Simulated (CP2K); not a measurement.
# B2H2Cl2 (SMILES BB(Cl)Cl): a chain of runs

Aim: a geometry optimisation (GFN1-xTB), then vibrational wavenumbers, then a saddle-point search of B2H2Cl2. 

Program for the calculation: CP2K 2026.2.

2 further runs of the same task are left out: 2 set aside as unsound or not needed.

### Step 1. The system as given

B2H2Cl2 has 6 atoms, charge 0, and is taken as a singlet. As SMILES, `BB(Cl)Cl`. All atoms were displaced at random from a relaxed shape. The run starts from this shape.

Bond lengths: B1–B2 1.731 Å, B2–Cl3 1.751 Å, B2–Cl4 1.790 Å, B1–H5 1.125 Å, B1–H6 1.120 Å. Angles: B1–B2–Cl3 121.4°, B1–B2–Cl4 122.6°, Cl3–B2–Cl4 115.4°, B2–B1–H5 121.4°, B2–B1–H6 120.6°, H5–B1–H6 118.0°.

### Step 2. A structure relaxation at GFN1-xTB (run 1)

File calc.inp:

```
&GLOBAL
  PROJECT_NAME calc
  RUN_TYPE GEO_OPT
  PRINT_LEVEL LOW
&END GLOBAL

&MOTION
  &GEO_OPT
    OPTIMIZER LBFGS
    MAX_ITER 100
    MAX_FORCE 1.0E-04
    RMS_FORCE 6.7E-05
  &END GEO_OPT
  &PRINT
    &TRAJECTORY
      &EACH
        GEO_OPT 1
      &END EACH
    &END TRAJECTORY
    &FORCES ON
      &EACH
        GEO_OPT 1
      &END EACH
    &END FORCES
    &RESTART OFF
    &END RESTART
    &RESTART_HISTORY OFF
    &END RESTART_HISTORY
  &END PRINT
&END MOTION

&FORCE_EVAL
  METHOD QS
  &DFT
    &QS
      METHOD XTB
      EPS_DEFAULT 1.0E-10
      &XTB
        GFN_TYPE TBLITE
        &TBLITE
          METHOD GFN1
        &END TBLITE
        CHECK_ATOMIC_CHARGES F
      &END XTB
    &END QS
    &POISSON
      PERIODIC NONE
      POISSON_SOLVER ANALYTIC
    &END POISSON
    &SCF
      SCF_GUESS ATOMIC
      EPS_SCF 1.0E-07
      MAX_SCF 150
      ADDED_MOS 2
      &DIAGONALIZATION
        ALGORITHM STANDARD
      &END DIAGONALIZATION
      &MIXING
        METHOD DIRECT_P_MIXING
        ALPHA 0.4
      &END MIXING
    &END SCF
    &PRINT
      &MOMENTS
        PERIODIC F
        REFERENCE COM
        MAX_MOMENT 1
      &END MOMENTS
      &MULLIKEN OFF
      &END MULLIKEN
      &HIRSHFELD OFF
      &END HIRSHFELD
    &END PRINT
  &END DFT
  &SUBSYS
    &CELL
      ABC 13.6 11.2 13.3
      PERIODIC NONE
    &END CELL
    &COORD
      B     -0.928003     0.223457     0.299213
      B      0.655871    -0.223524    -0.238262
      Cl     1.922385    -0.634221     0.899405
      Cl     1.182441    -0.042001    -1.938892
      H     -1.218685     0.156659     1.383696
      H     -1.705618     0.560608    -0.433540
    &END COORD
    &TOPOLOGY
      &CENTER_COORDINATES
      &END CENTER_COORDINATES
    &END TOPOLOGY
  &END SUBSYS
&END FORCE_EVAL
```

Launch:

```console
$ OMP_NUM_THREADS=1 cp2k.psmp calc.inp > calc.out
```

The program printed:

```text
CP2K| version string:                                       CP2K version 2026.2
[...]
 GLOBAL| Method name                                                        CP2K
[...]
 GLOBAL| Run type                                                        GEO_OPT
[...]
                             - Atoms:                                          6
[...]
                             - Spherical basis functions:                     30
[...]
 Number of electrons:                                                         22
[...]
  *** SCF run converged in    11 steps ***
[...]
 ENERGY| Total FORCE_EVAL ( QS ) energy [hartree]            -12.406230924024575
[...]
 OPT| Step number                                                              1
[...]
 OPT| Total energy [hartree]                                      -12.4113587740
[...]
 OPT| Step number                                                             13
[...]
 OPT| Total energy [hartree]                                      -12.4123110204
[...]
 OPT| Step number                                                             14
[...]
 OPT| Total energy [hartree]                                      -12.4123113062
[...]
 ***                    GEOMETRY OPTIMIZATION COMPLETED                      ***
[...]
  *** SCF run converged in     1 steps ***
[...]
  Fermi energy:                                                -0.38660811202365
[...]
 TB_DIPOLE| Moment [Debye]         -1.07705251       0.25858487       0.34717713
 TB_DIPOLE| Derivative [a.u.]       0.00000000       0.00000000       0.00000000
 ENERGY| Total FORCE_EVAL ( QS ) energy [hartree]            -12.412311306178967
[...]
```

Wall time 1.6 s (1 thread of AMD EPYC 7R43 (Zen 3), shared host); peak memory 0.18 GiB.

Steps, from the record of the run:

```csv
step,energy from the first frame kept (eV),largest force (eV/Å)
1,0.0000,0.5802
2,-0.0110,0.2754
3,-0.0163,0.2773
4,-0.0217,0.1704
5,-0.0247,0.0944
6,-0.0250,0.1548
7,-0.0256,0.0476
8,-0.0257,0.0265
9,-0.0258,0.0225
10,-0.0259,0.0169
11,-0.0259,0.0163
12,-0.0259,0.0083
13,-0.0259,0.0058
14,-0.0259,0.0056
15,-0.0259,0.0056
```

After the run. Bond lengths: B1–B2 1.665 Å, B2–Cl3 1.759 Å, B2–Cl4 1.759 Å, B1–H5 1.186 Å, B1–H6 1.186 Å. Angles: B1–B2–Cl3 121.8°, B1–B2–Cl4 122.0°, Cl3–B2–Cl4 116.2°, B2–B1–H5 121.5°, B2–B1–H6 121.6°, H5–B1–H6 116.9°.

### Step 3. The harmonic vibrations at GFN1-xTB (run 2)

File run.inp:

```
&GLOBAL
   PROJECT_NAME run
   RUN_TYPE VIBRATIONAL_ANALYSIS
   PRINT_LEVEL LOW
&END GLOBAL

&FORCE_EVAL
   METHOD QUICKSTEP
   &DFT
      CHARGE 0
      MULTIPLICITY 1
      # Quickstep
      &QS
         METHOD XTB
         EPS_DEFAULT 1.0E-10
         &XTB
            GFN_TYPE TBLITE
            &TBLITE
               METHOD GFN1
            &END TBLITE
            CHECK_ATOMIC_CHARGES F
         &END XTB
      &END QS
      # no periodic images
      &POISSON
         PERIODIC NONE
         POISSON_SOLVER ANALYTIC
      &END POISSON
      # SCF settings
      &SCF
         SCF_GUESS ATOMIC
         EPS_SCF 1.0E-08
         MAX_SCF 150
         ADDED_MOS 2
         &DIAGONALIZATION
            ALGORITHM STANDARD
         &END DIAGONALIZATION
         &MIXING
            METHOD DIRECT_P_MIXING
            ALPHA 0.4
         &END MIXING
      &END SCF
      &PRINT
         &MOMENTS
            PERIODIC F
            REFERENCE COM
            MAX_MOMENT 1
         &END MOMENTS
         &MULLIKEN OFF
         &END MULLIKEN
         &HIRSHFELD OFF
         &END HIRSHFELD
      &END PRINT
   &END DFT
   &SUBSYS
      # box in angstrom
      &CELL
         ABC [angstrom] 13.6 11.2 13.3
         PERIODIC NONE
      &END CELL
      &COORD
         B      5.808725     5.849921     7.204432
         B      7.353052     5.484288     6.702344
         Cl     8.602105     4.981733     7.834024
         Cl     7.828489     5.574668     5.011591
         H      5.492680     5.768389     8.345079
         H      4.973039     6.202818     6.439738
      &END COORD
      &TOPOLOGY
         &CENTER_COORDINATES
         &END CENTER_COORDINATES
      &END TOPOLOGY
   &END SUBSYS
&END FORCE_EVAL

&VIBRATIONAL_ANALYSIS
   DX 0.005
   INTENSITIES T
   NPROC_REP 1
   &PRINT
      &PROGRAM_RUN_INFO ON
      &END PROGRAM_RUN_INFO
   &END PRINT
&END VIBRATIONAL_ANALYSIS
```

Launch:

```console
$ OMP_NUM_THREADS=1 cp2k.psmp -i run.inp > run.out 2>&1
```

The program printed:

```text
CP2K| version string:                                       CP2K version 2026.2
[...]
 GLOBAL| Method name                                                        CP2K
[...]
 GLOBAL| Run type                                           VIBRATIONAL_ANALYSIS
[...]
                             - Atoms:                                          6
[...]
                             - Spherical basis functions:                     30
[...]
  Dipole moment [Debye]
    X=   -0.00245799 Y=    0.00133273 Z=   -0.00815916     Total=     0.00862495
 VIB|
[...]
 VIB|Frequency (cm^-1) -2.3301434420E+02    2.1798283949E+02    2.6370059729E+02
 VIB|IR int (KM/Mole)   3.2538860689E-03    1.6315870711E+00    6.0026680472E+00
[...]
 VIB|Frequency (cm^-1)  8.0458140930E+02    8.9208367749E+02    1.0195071030E+03
 VIB|IR int (KM/Mole)   5.6125456872E+00    4.0681125077E+02    7.6957564411E+01
[...]
 VIB|Frequency (cm^-1)  1.2216684867E+03    2.5392830430E+03    2.5790752682E+03
 VIB|IR int (KM/Mole)   5.4837500826E+01    9.8562464225E+01    8.0585859535E+01
[...]
```

Run time: 2.1 s. Hardware: 1 thread of AMD EPYC 7R43 (Zen 3), shared host; peak memory 0.19 GiB.

### Step 4. A saddle-point search at GFN1-xTB (run 3)

File qs.inp:

```
&GLOBAL
   PROJECT qs
   RUN_TYPE GEO_OPT
   PRINT_LEVEL LOW
&END GLOBAL

&FORCE_EVAL
   METHOD QS
   &DFT
      &QS
         METHOD XTB
         EPS_DEFAULT 1.0E-10
         &XTB
            GFN_TYPE TBLITE
            &TBLITE
               METHOD GFN1
            &END TBLITE
            CHECK_ATOMIC_CHARGES F
         &END XTB
      &END QS
      &POISSON
         PERIODIC NONE
         POISSON_SOLVER ANALYTIC
      &END POISSON
      # SCF settings
      &SCF
         SCF_GUESS ATOMIC
         EPS_SCF 1.0E-08
         MAX_SCF 150
         ADDED_MOS 2
         &DIAGONALIZATION
            ALGORITHM STANDARD
         &END DIAGONALIZATION
         &MIXING
            METHOD DIRECT_P_MIXING
            ALPHA 0.4
         &END MIXING
      &END SCF
      # extra output
      &PRINT
         &MOMENTS
            PERIODIC F
            REFERENCE COM
            MAX_MOMENT 1
         &END MOMENTS
         &MULLIKEN OFF
         &END MULLIKEN
         &HIRSHFELD OFF
         &END HIRSHFELD
      &END PRINT
   &END DFT
   &SUBSYS
      # vacuum box
      &CELL
         ABC 13.9 11.6 13.5
         PERIODIC NONE
      &END CELL
      &COORD
         B      5.807873     5.850203     7.204959
         B      7.353056     5.484055     6.702204
         Cl     8.597763     4.966151     7.831774
         Cl     7.833093     5.590204     5.013685
         H      5.723092     6.576264     8.467450
         H      4.742476     5.396014     6.318716
      &END COORD
      &TOPOLOGY
         &CENTER_COORDINATES
         &END CENTER_COORDINATES
      &END TOPOLOGY
   &END SUBSYS
&END FORCE_EVAL

&MOTION
   &GEO_OPT
      TYPE TRANSITION_STATE
      OPTIMIZER CG
      MAX_ITER 60
      MAX_FORCE 6.0E-4
      RMS_FORCE 4.0E-4
      &CG
         &LINE_SEARCH
            TYPE 2PNT
            &2PNT
               MAX_ALLOWED_STEP 0.15
               LINMIN_GRAD_ONLY T
            &END 2PNT
         &END LINE_SEARCH
      &END CG
      &TRANSITION_STATE
         METHOD DIMER
         &DIMER
            DR [angstrom] 0.01
            INTERPOLATE_GRADIENT T
            ANGLE_TOLERANCE [deg] 5.0
            &ROT_OPT
               OPTIMIZER CG
               MAX_ITER 10
               &CG
                  &LINE_SEARCH
                     TYPE 2PNT
                     &2PNT
                        MAX_ALLOWED_STEP 0.15
                     &END 2PNT
                  &END LINE_SEARCH
               &END CG
            &END ROT_OPT
            &DIMER_VECTOR
                -0.00071   0.00024   0.00044
                 0.00000  -0.00019  -0.00012
                -0.00362  -0.01298  -0.00188
                 0.00384   0.01295   0.00174
                 0.19201   0.67323   0.10198
                -0.19214  -0.67234  -0.10085
            &END DIMER_VECTOR
         &END DIMER
      &END TRANSITION_STATE
   &END GEO_OPT
   # extra output
   &PRINT
      &TRAJECTORY
         &EACH
            GEO_OPT 1
         &END EACH
      &END TRAJECTORY
      &FORCES ON
         &EACH
            GEO_OPT 1
         &END EACH
      &END FORCES
      &RESTART OFF
      &END RESTART
      &RESTART_HISTORY OFF
      &END RESTART_HISTORY
   &END PRINT
&END MOTION
```

Launch:

```console
$ OMP_NUM_THREADS=1 cp2k.psmp -i qs.inp -o qs.out
```

The program printed:

```text
CP2K| version string:                                       CP2K version 2026.2
 CP2K| Input file name                                                    qs.inp

[... 159 lines left out ...]
  Electrostatic energy:                                         0.00885669336598
[... 591 lines left out ...]
 TB_DIPOLE| Moment [Debye]         -0.98191869       0.23483880       0.31577160
[... 617 lines left out ...]
 TB_DIPOLE| Moment [Debye]         -0.87025369       0.20778329       0.27866879
[... 756 lines left out ...]
  Core Hamiltonian energy:                                    -12.14427573139376
[... 641 lines left out ...]
 write_final_structure: Done!
[... 21 lines left out ...]
 -------------------------------------------------------------------------------
```

Wall time 9 s (1 thread of AMD EPYC 7R43 (Zen 3), shared host); peak memory 0.19 GiB.

The iterations ended before the threshold was met.

### Step 5. Results

| quantity | value |
| --- | --- |
| run 1, GFN1-xTB: total energy at the end | -12.41231 Eh |
| run 1, GFN1-xTB: dipole moment (from atomic charges alone) | 1.16 D |
| run 2, GFN1-xTB: lowest harmonic wavenumber | 233i cm⁻¹ (imaginary) |
| run 2, GFN1-xTB: highest harmonic wavenumber | 2579 cm⁻¹ |
| run 3, GFN1-xTB | no result (not converged) |

In words: The dipole (run 1, GFN1-xTB) comes from point charges on the atoms alone, without atomic dipoles, so it is partial. The optimisation (run 1, GFN1-xTB) took 14 steps and changed the energy by -0.165 eV. 1 mode is imaginary (lowest 233i cm⁻¹): a first-order saddle point. 1 of the 3 runs did not end normally.
